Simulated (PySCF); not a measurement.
# C₄H₅FGe: core binding energies at several levels of theory, part 3 of 4

PySCF 2.14.0. Atoms count from 0.

**7. X-ray photoelectron lines: HF, X2C**

The job: settings as JSON, then the geometry in Å.

```
{"job": {"kind": "xps", "xc": "HF"}, "charge": 0, "multiplicity": 1}
F     -2.231466     1.389789    -0.612228
C     -1.132781     0.699272    -0.336376
C      0.059615     1.265860    -0.084046
C      1.160810     0.328394     0.204595
C      0.919268    -0.999704     0.197349
Ge    -0.954978    -1.253811    -0.224821
H      0.214404     2.348430    -0.088871
H      2.152974     0.740647     0.419734
H      1.690087    -1.743088     0.405120
H     -1.809774    -1.869106     0.893171
H     -1.244981    -1.957754    -1.558740
```

Level: delta-SCF UKS HF, pcX-2 on the ionised atom, pcseg-1 elsewhere, spin-free X2C.

Output:

```text
ground state, core basis on atom 0 (F), 153 functions
  cycle   1  E = -2346.12158799  |g| = 5.64e-01
  cycle   2  E = -2346.19760537  |g| = 3.08e-01
  cycle   3  E = -2346.21518929  |g| = 7.42e-02
  cycle   4  E = -2346.21711359  |g| = 1.32e-02
  cycle   5  E = -2346.21719692  |g| = 4.49e-03
  cycle   6  E = -2346.21721017  |g| = 1.73e-03
  cycle   7  E = -2346.21721310  |g| = 8.23e-04
  cycle   8  E = -2346.21721373  |g| = 3.86e-04
  E(ground) = -2346.21721373 Eh
hole in F 1s of atom 0
  cycle   1  E = -2319.88042269  |g| = 2.56e+00
  cycle   2  E = -2320.54790584  |g| = 1.18e+00
  cycle   3  E = -2320.78511171  |g| = 9.42e-02
  cycle   4  E = -2320.78825531  |g| = 3.36e-02
  cycle   5  E = -2320.78888484  |g| = 1.36e-02
  cycle   6  E = -2320.78915253  |g| = 5.78e-03
  cycle   7  E = -2320.78920837  |g| = 2.58e-03
  cycle   8  E = -2320.78922432  |g| = 1.54e-03
  cycle   9  E = -2320.78923409  |g| = 1.44e-03
  cycle  10  E = -2320.78923948  |g| = 1.44e-03
  cycle  11  E = -2320.78923608  |g| = 1.41e-03
  cycle  12  E = -2320.78919687  |g| = 1.02e-03
  cycle  13  E = -2320.78918482  |g| = 8.23e-04
  cycle  14  E = -2320.78918483  |g| = 6.94e-04
  cycle  15  E = -2320.78918785  |g| = 5.45e-04
  cycle  16  E = -2320.78919185  |g| = 2.62e-04
  E(ion) = -2320.78919185 Eh   <S^2> = 0.7632   hole on atom = 1.000   binding energy = 691.932 eV
ground state, core basis on atom 1 (C), 153 functions
  cycle   1  E = -2346.17141509  |g| = 6.22e-02
  cycle   2  E = -2346.17183439  |g| = 3.71e-02
  cycle   3  E = -2346.17204857  |g| = 3.74e-03
  cycle   4  E = -2346.17205334  |g| = 7.75e-04
  cycle   5  E = -2346.17205373  |g| = 3.31e-04
  E(ground) = -2346.17205373 Eh
hole in C 1s of atom 1
  cycle   1  E = -2334.84842277  |g| = 1.50e+00
  cycle   2  E = -2335.08072167  |g| = 1.03e+00
  cycle   3  E = -2335.43398157  |g| = 1.52e-01
  cycle   4  E = -2335.44604556  |g| = 4.80e-02
  cycle   5  E = -2335.44811505  |g| = 2.75e-02
  cycle   6  E = -2335.45000235  |g| = 1.91e-02
  cycle   7  E = -2335.45132396  |g| = 1.56e-02
  cycle   8  E = -2335.45257819  |g| = 1.40e-02
  cycle   9  E = -2335.45423300  |g| = 1.23e-02
  cycle  10  E = -2335.45542065  |g| = 1.14e-02
  cycle  11  E = -2335.45679343  |g| = 1.03e-02
  cycle  12  E = -2335.45855028  |g| = 5.91e-03
  cycle  13  E = -2335.45884749  |g| = 3.25e-03
  cycle  14  E = -2335.45882633  |g| = 2.43e-03
  cycle  15  E = -2335.45888139  |g| = 6.86e-04
  cycle  16  E = -2335.45888298  |g| = 3.11e-04
  E(ion) = -2335.45888298 Eh   <S^2> = 1.3369   hole on atom = 1.000   binding energy = 291.520 eV
ground state, core basis on atom 2 (C), 153 functions
  cycle   1  E = -2346.16529028  |g| = 3.21e-02
  cycle   2  E = -2346.16544073  |g| = 1.06e-02
  cycle   3  E = -2346.16546438  |g| = 4.83e-03
  cycle   4  E = -2346.16547031  |g| = 6.34e-04
  cycle   5  E = -2346.16547051  |g| = 2.52e-04
  E(ground) = -2346.16547051 Eh
hole in C 1s of atom 2
  cycle   1  E = -2334.91605443  |g| = 1.50e+00
  cycle   2  E = -2335.21125096  |g| = 8.97e-01
  cycle   3  E = -2335.48129585  |g| = 1.46e-01
  cycle   4  E = -2335.49126157  |g| = 4.59e-02
  cycle   5  E = -2335.49278619  |g| = 2.25e-02
  cycle   6  E = -2335.49405550  |g| = 1.52e-02
  cycle   7  E = -2335.49490030  |g| = 1.17e-02
  cycle   8  E = -2335.49564834  |g| = 9.97e-03
  cycle   9  E = -2335.49642659  |g| = 8.19e-03
  cycle  10  E = -2335.49694906  |g| = 7.76e-03
[... 30 cycles left out ...]
  cycle  41  E = -2335.49368102  |g| = 6.70e-03
  cycle  42  E = -2335.49400039  |g| = 6.17e-03
  cycle  43  E = -2335.49382375  |g| = 6.37e-03
  cycle  44  E = -2335.49457154  |g| = 5.73e-03
  cycle  45  E = -2335.49384818  |g| = 6.32e-03
  cycle  46  E = -2335.49384891  |g| = 6.40e-03
  cycle  47  E = -2335.49828613  |g| = 1.23e-02
  cycle  48  E = -2335.49807362  |g| = 1.41e-02
  cycle  49  E = -2335.49686365  |g| = 1.13e-02
  cycle  50  E = -2335.49531249  |g| = 6.27e-03
hole again with damping 0.5
  cycle   1  E = -2334.91605443  |g| = 1.50e+00
  cycle   2  E = -2335.21125096  |g| = 8.97e-01
  cycle   3  E = -2335.48492534  |g| = 1.21e-01
  cycle   4  E = -2335.49017450  |g| = 4.89e-02
  cycle   5  E = -2335.49144000  |g| = 3.33e-02
  cycle   6  E = -2335.49289413  |g| = 2.13e-02
  cycle   7  E = -2335.49397602  |g| = 1.59e-02
  cycle   8  E = -2335.49510718  |g| = 1.11e-02
  cycle   9  E = -2335.49580545  |g| = 9.28e-03
  cycle  10  E = -2335.49648535  |g| = 8.29e-03
[... 60 cycles left out ...]
  cycle  71  E = -2335.49363332  |g| = 7.22e-03
  cycle  72  E = -2335.49364061  |g| = 7.20e-03
  cycle  73  E = -2335.49354822  |g| = 7.40e-03
  cycle  74  E = -2335.49354607  |g| = 7.40e-03
  cycle  75  E = -2335.49383443  |g| = 6.89e-03
  cycle  76  E = -2335.49390120  |g| = 6.71e-03
  cycle  77  E = -2335.49646714  |g| = 8.28e-03
  cycle  78  E = -2335.49397523  |g| = 7.21e-03
  cycle  79  E = -2335.49429130  |g| = 6.43e-03
  cycle  80  E = -2335.49410895  |g| = 6.58e-03
hole again, all orbitals by overlap
  cycle   1  E = -2334.91605443  |g| = 1.50e+00
  cycle   2  E = -2335.21125096  |g| = 8.97e-01
  cycle   3  E = -2335.48492534  |g| = 1.21e-01
  cycle   4  E = -2335.49017450  |g| = 4.89e-02
  cycle   5  E = -2335.49144000  |g| = 3.33e-02
  cycle   6  E = -2335.49289413  |g| = 2.13e-02
  cycle   7  E = -2335.49397602  |g| = 1.59e-02
  cycle   8  E = -2335.49510718  |g| = 1.11e-02
  cycle   9  E = -2335.49580545  |g| = 9.28e-03
  cycle  10  E = -2335.49648535  |g| = 8.29e-03
[... 60 cycles left out ...]
  cycle  71  E = -2335.49363332  |g| = 7.22e-03
  cycle  72  E = -2335.49364061  |g| = 7.20e-03
  cycle  73  E = -2335.49354822  |g| = 7.40e-03
  cycle  74  E = -2335.49354607  |g| = 7.40e-03
  cycle  75  E = -2335.49383443  |g| = 6.89e-03
  cycle  76  E = -2335.49390120  |g| = 6.71e-03
  cycle  77  E = -2335.49646714  |g| = 8.28e-03
  cycle  78  E = -2335.49397523  |g| = 7.21e-03
  cycle  79  E = -2335.49429130  |g| = 6.43e-03
  cycle  80  E = -2335.49410895  |g| = 6.58e-03
  E(ion) = -2335.49410895 Eh   <S^2> = 0.9170   hole on atom = 1.000   binding energy = 290.383 eV
ground state, core basis on atom 3 (C), 153 functions
  cycle   1  E = -2346.16403135  |g| = 2.96e-02
  cycle   2  E = -2346.16415723  |g| = 6.11e-03
  cycle   3  E = -2346.16416832  |g| = 2.89e-03
  cycle   4  E = -2346.16417051  |g| = 6.24e-04
  cycle   5  E = -2346.16417073  |g| = 2.76e-04
  E(ground) = -2346.16417073 Eh
hole in C 1s of atom 3
  cycle   1  E = -2334.89781985  |g| = 1.50e+00
  cycle   2  E = -2335.17672691  |g| = 9.22e-01
  cycle   3  E = -2335.46461247  |g| = 1.46e-01
  cycle   4  E = -2335.47533430  |g| = 4.73e-02
  cycle   5  E = -2335.47717082  |g| = 2.55e-02
  cycle   6  E = -2335.47909828  |g| = 1.98e-02
  cycle   7  E = -2335.48100159  |g| = 1.77e-02
  cycle   8  E = -2335.48267985  |g| = 1.69e-02
  cycle   9  E = -2335.48485603  |g| = 1.53e-02
  cycle  10  E = -2335.48757652  |g| = 1.28e-02
  cycle  11  E = -2335.48851194  |g| = 1.18e-02
  cycle  12  E = -2335.48991435  |g| = 7.69e-03
  cycle  13  E = -2335.49019383  |g| = 6.46e-03
  cycle  14  E = -2335.49052586  |g| = 3.86e-03
  cycle  15  E = -2335.49056264  |g| = 1.39e-03
  cycle  16  E = -2335.49055658  |g| = 1.46e-03
  cycle  17  E = -2335.49057085  |g| = 3.92e-04
  E(ion) = -2335.49057085 Eh   <S^2> = 1.3797   hole on atom = 1.000   binding energy = 290.443 eV
ground state, core basis on atom 4 (C), 153 functions
  cycle   1  E = -2346.16511517  |g| = 2.88e-02
  cycle   2  E = -2346.16521062  |g| = 7.91e-03
  cycle   3  E = -2346.16522287  |g| = 4.36e-03
  cycle   4  E = -2346.16522753  |g| = 3.70e-04
  E(ground) = -2346.16522753 Eh
hole in C 1s of atom 4
  cycle   1  E = -2334.92652137  |g| = 1.50e+00
  cycle   2  E = -2335.19211489  |g| = 9.65e-01
  cycle   3  E = -2335.51410663  |g| = 1.30e-01
  cycle   4  E = -2335.52339302  |g| = 3.61e-02
  cycle   5  E = -2335.52478641  |g| = 2.14e-02
  cycle   6  E = -2335.52598477  |g| = 1.34e-02
  cycle   7  E = -2335.52663613  |g| = 9.87e-03
  cycle   8  E = -2335.52701811  |g| = 7.80e-03
  cycle   9  E = -2335.52749192  |g| = 5.84e-03
  cycle  10  E = -2335.52784667  |g| = 4.91e-03
  cycle  11  E = -2335.52814669  |g| = 4.21e-03
  cycle  12  E = -2335.52840662  |g| = 3.34e-03
  cycle  13  E = -2335.52862115  |g| = 2.06e-03
  cycle  14  E = -2335.52866982  |g| = 7.64e-04
  cycle  15  E = -2335.52867047  |g| = 3.39e-04
  E(ion) = -2335.52867047 Eh   <S^2> = 1.0327   hole on atom = 1.000   binding energy = 289.435 eV
```

It took 2.7 min on 1 thread of Arm Neoverse N1, shared host; peak memory 0.52 GiB.

Diagnosis: The run did not converge. Numbers from the part that failed are no properties of the molecule.

**8. Core-electron binding energies: SCAN, X2C**

Same as in step 7 but for these lines:

```diff
@@ -1,2 +1,2 @@
-{"job": {"kind": "xps", "xc": "HF"}, "charge": 0, "multiplicity": 1}
+{"job": {"kind": "xps", "basis": "pcX-1"}, "charge": 0, "multiplicity": 1}
 F     -2.231466     1.389789    -0.612228
```

With the program's defaults for keys left out, this is: delta-SCF UKS SCAN, pcX-1 on the ionised atom, pcseg-1 elsewhere, spin-free X2C.

Output:

```text
ground state, core basis on atom 0 (F), 132 functions
  cycle   1  E = -2349.08867550  |g| = 5.90e-01
  cycle   2  E = -2348.97410597  |g| = 8.96e-01
  cycle   3  E = -2349.14595511  |g| = 1.99e-01
  cycle   4  E = -2349.15744737  |g| = 6.74e-02
  cycle   5  E = -2349.15847308  |g| = 2.27e-02
  cycle   6  E = -2349.15856673  |g| = 6.64e-03
  cycle   7  E = -2349.15858137  |g| = 2.56e-03
  cycle   8  E = -2349.15858106  |g| = 1.73e-03
  cycle   9  E = -2349.15858459  |g| = 4.33e-04
  E(ground) = -2349.29572470 Eh
hole in F 1s of atom 0
  cycle   1  E = -2322.79082750  |g| = 2.57e+00
  cycle   2  E = -2320.76429765  |g| = 2.68e+00
  cycle   3  E = -2321.88277753  |g| = 1.61e+00
  cycle   4  E = -2323.53450733  |g| = 5.08e-01
  cycle   5  E = -2323.58546588  |g| = 4.10e-01
  cycle   6  E = -2323.67025720  |g| = 1.62e-01
  cycle   7  E = -2323.68423439  |g| = 2.00e-02
  cycle   8  E = -2323.68442505  |g| = 1.17e-02
  cycle   9  E = -2323.68449586  |g| = 3.28e-03
  cycle  10  E = -2323.68450742  |g| = 1.71e-03
  cycle  11  E = -2323.68451361  |g| = 1.49e-03
  cycle  12  E = -2323.68451243  |g| = 1.48e-03
  cycle  13  E = -2323.68449302  |g| = 1.20e-03
  cycle  14  E = -2323.68447460  |g| = 9.06e-04
  cycle  15  E = -2323.68447457  |g| = 7.31e-04
  cycle  16  E = -2323.68447258  |g| = 5.71e-04
  cycle  17  E = -2323.68447471  |g| = 5.43e-04
  cycle  18  E = -2323.68447523  |g| = 2.54e-04
  E(ion) = -2323.82703022 Eh   <S^2> = 0.7575   hole on atom = 1.000   binding energy = 693.038 eV
ground state, core basis on atom 1 (C), 132 functions
  cycle   1  E = -2349.16149379  |g| = 3.71e-02
  cycle   2  E = -2349.16064887  |g| = 6.52e-02
  cycle   3  E = -2349.16164411  |g| = 1.67e-02
  cycle   4  E = -2349.16172675  |g| = 5.62e-03
  cycle   5  E = -2349.16173742  |g| = 1.67e-03
  cycle   6  E = -2349.16173174  |g| = 7.10e-04
  cycle   7  E = -2349.16173776  |g| = 6.03e-05
  E(ground) = -2349.29677192 Eh
hole in C 1s of atom 1
  cycle   1  E = -2337.83258952  |g| = 1.51e+00
  cycle   2  E = -2334.58911071  |g| = 2.80e+00
  cycle   3  E = -2337.72886990  |g| = 1.14e+00
  cycle   4  E = -2338.29193192  |g| = 5.47e-01
  cycle   5  E = -2338.41144947  |g| = 1.86e-01
  cycle   6  E = -2338.42340880  |g| = 9.01e-02
  cycle   7  E = -2338.42724756  |g| = 4.08e-02
  cycle   8  E = -2338.42811997  |g| = 1.77e-02
  cycle   9  E = -2338.42841017  |g| = 8.95e-03
  cycle  10  E = -2338.42873595  |g| = 7.76e-03
  cycle  11  E = -2338.42902747  |g| = 5.44e-03
  cycle  12  E = -2338.42913432  |g| = 4.30e-03
  cycle  13  E = -2338.42915327  |g| = 1.55e-03
  cycle  14  E = -2338.42916208  |g| = 7.78e-04
  cycle  15  E = -2338.42916190  |g| = 3.52e-04
  E(ion) = -2338.56439916 Eh   <S^2> = 0.9001   hole on atom = 1.000   binding energy = 292.043 eV
ground state, core basis on atom 2 (C), 132 functions
  cycle   1  E = -2349.16187637  |g| = 5.29e-02
  cycle   2  E = -2349.15882928  |g| = 1.16e-01
  cycle   3  E = -2349.16246923  |g| = 1.47e-02
  cycle   4  E = -2349.16252097  |g| = 6.82e-03
  cycle   5  E = -2349.16253150  |g| = 2.52e-03
  cycle   6  E = -2349.16253218  |g| = 8.39e-04
  cycle   7  E = -2349.16253156  |g| = 2.43e-04
  E(ground) = -2349.29809326 Eh
hole in C 1s of atom 2
  cycle   1  E = -2337.90767373  |g| = 1.51e+00
  cycle   2  E = -2336.75136794  |g| = 2.06e+00
  cycle   3  E = -2338.30642265  |g| = 5.98e-01
  cycle   4  E = -2338.38807082  |g| = 4.47e-01
  cycle   5  E = -2338.48053592  |g| = 1.03e-01
  cycle   6  E = -2338.48398545  |g| = 5.92e-02
  cycle   7  E = -2338.48596528  |g| = 1.06e-02
  cycle   8  E = -2338.48611824  |g| = 5.97e-03
  cycle   9  E = -2338.48620685  |g| = 5.01e-03
  cycle  10  E = -2338.48628366  |g| = 4.16e-03
  cycle  11  E = -2338.48635674  |g| = 3.77e-03
  cycle  12  E = -2338.48642427  |g| = 2.96e-03
  cycle  13  E = -2338.48649379  |g| = 1.89e-03
  cycle  14  E = -2338.48650169  |g| = 1.16e-03
  cycle  15  E = -2338.48650722  |g| = 1.17e-03
  cycle  16  E = -2338.48650837  |g| = 6.36e-04
  cycle  17  E = -2338.48650891  |g| = 1.63e-04
  E(ion) = -2338.62137996 Eh   <S^2> = 0.8403   hole on atom = 1.000   binding energy = 290.528 eV
ground state, core basis on atom 3 (C), 132 functions
  cycle   1  E = -2349.16206859  |g| = 4.46e-02
  cycle   2  E = -2349.16076391  |g| = 8.17e-02
  cycle   3  E = -2349.16242008  |g| = 1.86e-02
  cycle   4  E = -2349.16251529  |g| = 5.77e-03
  cycle   5  E = -2349.16252591  |g| = 1.05e-03
  cycle   6  E = -2349.16252313  |g| = 5.87e-04
  cycle   7  E = -2349.16252599  |g| = 1.52e-04
  E(ground) = -2349.29738850 Eh
hole in C 1s of atom 3
  cycle   1  E = -2337.89415038  |g| = 1.51e+00
  cycle   2  E = -2336.61915154  |g| = 2.07e+00
  cycle   3  E = -2338.29719284  |g| = 5.44e-01
  cycle   4  E = -2338.32114362  |g| = 5.17e-01
  cycle   5  E = -2338.45610392  |g| = 1.78e-01
  cycle   6  E = -2338.47077852  |g| = 8.03e-02
  cycle   7  E = -2338.47457237  |g| = 2.43e-02
  cycle   8  E = -2338.47508772  |g| = 1.32e-02
  cycle   9  E = -2338.47534734  |g| = 8.84e-03
  cycle  10  E = -2338.47559998  |g| = 8.08e-03
  cycle  11  E = -2338.47580954  |g| = 4.90e-03
  cycle  12  E = -2338.47584917  |g| = 2.05e-03
  cycle  13  E = -2338.47586338  |g| = 1.29e-03
  cycle  14  E = -2338.47587200  |g| = 6.36e-04
  cycle  15  E = -2338.47587033  |g| = 4.67e-04
  E(ion) = -2338.61011470 Eh   <S^2> = 0.8951   hole on atom = 1.000   binding energy = 290.816 eV
ground state, core basis on atom 4 (C), 132 functions
  cycle   1  E = -2349.16090266  |g| = 5.88e-02
  cycle   2  E = -2349.15673996  |g| = 1.34e-01
  cycle   3  E = -2349.16171245  |g| = 1.15e-02
  cycle   4  E = -2349.16173811  |g| = 7.43e-03
  cycle   5  E = -2349.16175307  |g| = 3.28e-03
  cycle   6  E = -2349.16175467  |g| = 6.38e-04
  cycle   7  E = -2349.16175532  |g| = 1.85e-04
  E(ground) = -2349.29697757 Eh
hole in C 1s of atom 4
  cycle   1  E = -2337.91398727  |g| = 1.51e+00
  cycle   2  E = -2336.54197119  |g| = 2.12e+00
  cycle   3  E = -2338.29233941  |g| = 6.29e-01
  cycle   4  E = -2338.37660691  |g| = 4.84e-01
  cycle   5  E = -2338.50169876  |g| = 1.43e-01
  cycle   6  E = -2338.51024333  |g| = 5.67e-02
  cycle   7  E = -2338.51205804  |g| = 1.23e-02
  cycle   8  E = -2338.51214690  |g| = 8.13e-03
  cycle   9  E = -2338.51218508  |g| = 3.39e-03
  cycle  10  E = -2338.51220267  |g| = 1.53e-03
  cycle  11  E = -2338.51221255  |g| = 8.58e-04
  cycle  12  E = -2338.51221464  |g| = 5.76e-04
  cycle  13  E = -2338.51221262  |g| = 2.85e-04
  E(ion) = -2338.64701919 Eh   <S^2> = 0.7957   hole on atom = 1.000   binding energy = 289.800 eV
```

Wall time 53 s (1 thread of Arm Neoverse N1, shared host); peak memory 0.52 GiB.

The holes in one table. −ε is the ground-state orbital energy:

| hole | stands for | environment | ΔSCF (eV) | −ε (eV) | ⟨S²⟩ |
| --- | --- | --- | --- | --- | --- |
| F1s on F0 | F0 | vinylic fluorine | 693.04 | 667.0 | 0.757 |
| C1s on C1 | C1 | fully substituted alkene carbon | 292.04 (doubtful) | 275.9 | 0.900 |
| C1s on C2 | C2 | alkene CH | 290.53 | 273.9 | 0.840 |
| C1s on C3 | C3 | alkene CH | 290.82 (doubtful) | 274.3 | 0.895 |
| C1s on C4 | C4 | alkene CH | 289.80 | 273.7 | 0.796 |

Doubtful: the ion did not converge, its hole moved, or its ⟨S²⟩ is well above 0.75.

[end of part 3 of 4]
